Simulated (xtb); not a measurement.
# C2H5ClGaN (SMILES CC#[N+][GaH2-][Cl]) at GFN1-xTB

What is the vertical singlet–triplet gap of C2H5ClGaN at GFN1-xTB? 

The calculation is run with xtb 6.7.1.

20 further runs of the same task are left out: 20 set aside as unsound or not needed.

**1. The structure to begin with**

The species is C2H5ClGaN (10 atoms), meant as a singlet with charge 0. SMILES: `CC#[N+][GaH2-][Cl]`. Geometry: a GFN2-xTB relaxation, a rough one for these elements and not checked as a minimum.

Bond lengths: C1–C2 1.422 Å, C2–N3 1.148 Å, N3–Ga4 2.095 Å, Ga4–Cl5 2.086 Å, C1–H6 1.090 Å, C1–H7 1.090 Å, C1–H8 1.090 Å, Ga4–H9 1.545 Å, Ga4–H10 1.545 Å. Some angles: C1–C2–N3 179.2°, C2–N3–Ga4 156.1°, N3–Ga4–Cl5 99.4°, C2–C1–H6 109.8°, C2–C1–H7 109.2°, C2–C1–H8 109.5°, N3–Ga4–H9 97.1°, N3–Ga4–H10 96.8°, Cl5–Ga4–H9 117.7°, Cl5–Ga4–H10 117.6°.

**2. Energy and gradient at GFN1-xTB**

File coord:

```
$coord angs
    -1.1105800    -1.8076500    -0.4576200  C
    -0.2776700    -0.7659700     0.0362800  C
     0.3987700     0.0651300     0.4467900  N
     1.2454400     1.9797900     0.5315900  Ga
     0.2146900     2.8762600    -1.0443100  Cl
    -1.4034400    -2.4656400     0.3607300  H
    -2.0012000    -1.3697900    -0.9092700  H
    -0.5688900    -2.3811000    -1.2100100  H
     0.7965100     2.3229700     1.9691100  H
     2.7063800     1.5460000     0.2766900  H
$end
```

On the command line:

```sh
$ xtb coord --gfn 1 --json --grad -u 0 --parallel 1 > out.txt 2> xtb.err
```

Standard output, cut to the lines that bear on the results:

```text
* xtb version 6.7.1
[...]
          :  # basis functions                  42          :
[...]
          :  # electrons                        28          :
[...]
          :  Hamiltonian                  GFN1-xTB          :
[...]
          :  net charge                          0          :
          :  unpaired electrons                  0          :
[...]
   *** convergence criteria satisfied after 11 iterations ***
[...]
         ::                     SUMMARY                     ::
         :::::::::::::::::::::::::::::::::::::::::::::::::::::
         :: total energy             -15.744271732995 Eh    ::
         :: gradient norm              0.047432626107 Eh/a0 ::
         :: HOMO-LUMO gap              3.837193444125 eV    ::
         ::.................................................::
         :: SCC energy               -15.938075734992 Eh    ::
         :: -> electrostatic           0.022477173376 Eh    ::
         :: repulsion energy           0.197051036898 Eh    ::
         :: dispersion energy         -0.003247034901 Eh    ::
         :: halogen bond corr.         0.000000000000 Eh    ::
         :: add. restraining           0.000000000000 Eh    ::
         :: total charge              -0.000000000000 e     ::
         :::::::::::::::::::::::::::::::::::::::::::::::::::::
[...]
        14        2.0000           -0.4188207             -11.3967 (HOMO)
        15                         -0.2778065              -7.5595 (LUMO)
[...]
     #   Z sym  total        # sym  WBO       # sym  WBO       # sym  WBO
 ---------------------------------------------------------------------------
     1   6 C    3.991 --     2 C    1.088     8 H    0.953     6 H    0.953
                             7 H    0.951
     2   6 C    3.944 --     3 N    2.770     1 C    1.088
     3   7 N    3.332 --     2 C    2.770     4 Ga   0.407
     4  31 Ga   3.372 --     5 Cl   1.166     9 H    0.890    10 H    0.889
                             3 N    0.407
     5  17 Cl   1.256 --     4 Ga   1.166
     6   1 H    0.998 --     1 C    0.953
     7   1 H    0.997 --     1 C    0.951
     8   1 H    0.997 --     1 C    0.953
     9   1 H    0.985 --     4 Ga   0.890
    10   1 H    0.985 --     4 Ga   0.889
 ---------------------------------------------------------------------------
[...]
          | TOTAL ENERGY              -15.744271732995 Eh   |
          | GRADIENT NORM               0.047432626107 Eh/α |
          | HOMO-LUMO GAP               3.837193444125 eV   |
           -------------------------------------------------
[...]
```

Standard error:

```text
normal termination of xtb
```

Run time: 0.046 s. Hardware: 1 thread of Intel Xeon Platinum 8259CL at 2.50GHz (Skylake/Cascade Lake), shared host.

**3. The triplet at the same level**

File input.xyz:

```xyz
10

C     -1.11058    -1.80765    -0.45762
C     -0.27767    -0.76597     0.03628
N      0.39877     0.06513     0.44679
Ga     1.24544     1.97979     0.53159
Cl     0.21469     2.87626    -1.04431
H     -1.40344    -2.46564     0.36073
H     -2.00120    -1.36979    -0.90927
H     -0.56889    -2.38110    -1.21001
H      0.79651     2.32297     1.96911
H      2.70638     1.54600     0.27669
```

On the command line:

```sh
$ xtb --gfn 1 --json --chrg 0 -u 2 --grad -- input.xyz | tee run.log
```

Standard output, cut to the lines that bear on the results:

```text
* xtb version 6.7.1
[...]
          :  # basis functions                  42          :
[...]
          :  # electrons                        28          :
[...]
          :  Hamiltonian                  GFN1-xTB          :
[...]
          :  net charge                          0          :
          :  unpaired electrons                  2          :
[...]
   *** convergence criteria satisfied after 14 iterations ***
[...]
         ::                     SUMMARY                     ::
         :::::::::::::::::::::::::::::::::::::::::::::::::::::
         :: total energy             -15.531951249684 Eh    ::
         :: gradient norm              0.344499697239 Eh/a0 ::
         :: HOMO-LUMO gap              0.127329460686 eV    ::
         ::.................................................::
         :: SCC energy               -15.725755251681 Eh    ::
         :: -> electrostatic           0.016656234755 Eh    ::
         :: repulsion energy           0.197051036898 Eh    ::
         :: dispersion energy         -0.003247034901 Eh    ::
         :: halogen bond corr.         0.000000000000 Eh    ::
         :: add. restraining           0.000000000000 Eh    ::
         :: total charge               0.000000000000 e     ::
         :::::::::::::::::::::::::::::::::::::::::::::::::::::
[...]
        15        0.9215           -0.1981099              -5.3908 (HOMO)
        16        0.0785           -0.1934306              -5.2635 (LUMO)
[...]
          | TOTAL ENERGY              -15.531951249684 Eh   |
          | GRADIENT NORM               0.344499697239 Eh/α |
          | HOMO-LUMO GAP               0.127329460686 eV   |
           -------------------------------------------------
[...]
```

Standard error:

```text
normal termination of xtb
```

Wall time 0.05 s (1 thread of Intel Xeon Platinum 8259CL at 2.50GHz (Skylake/Cascade Lake), shared host).

**4. Summary of results**

Level: GFN1-xTB.

| quantity | value |
| --- | --- |
| singlet: total energy | -15.74427 Eh |
| singlet: dipole moment | 7.81 D |
| singlet: HOMO energy | -11.40 eV |
| singlet: LUMO energy | -7.56 eV |
| singlet: HOMO–LUMO gap | 3.84 eV |
| singlet: dispersion energy | -8.53 kJ/mol |
| singlet: largest force on an atom | 1.764 eV/Å |
| triplet: total energy | -15.53195 Eh |
| triplet: dipole moment | 1.11 D |
| triplet: HOMO energy (partly filled) | -5.39 eV |
| triplet: LUMO energy | -5.26 eV |
| triplet: dispersion energy | -8.53 kJ/mol |
| triplet: largest force on an atom | 13.444 eV/Å |
| vertical energy of the triplet above the singlet | 5.778 eV |

In words: The method runs without spin polarisation, so open shells lack the exchange term that lowers high spin: such gaps come out too high and can have the wrong sign. The largest force (singlet) is 1.76 eV/Å: the shape isn't a stationary point for this species at this level. At this shape the triplet lies 5.78 eV (133 kcal/mol) above the singlet. Mulliken charges (singlet) run from -0.25 on Cl5 to +0.29 on Ga4.
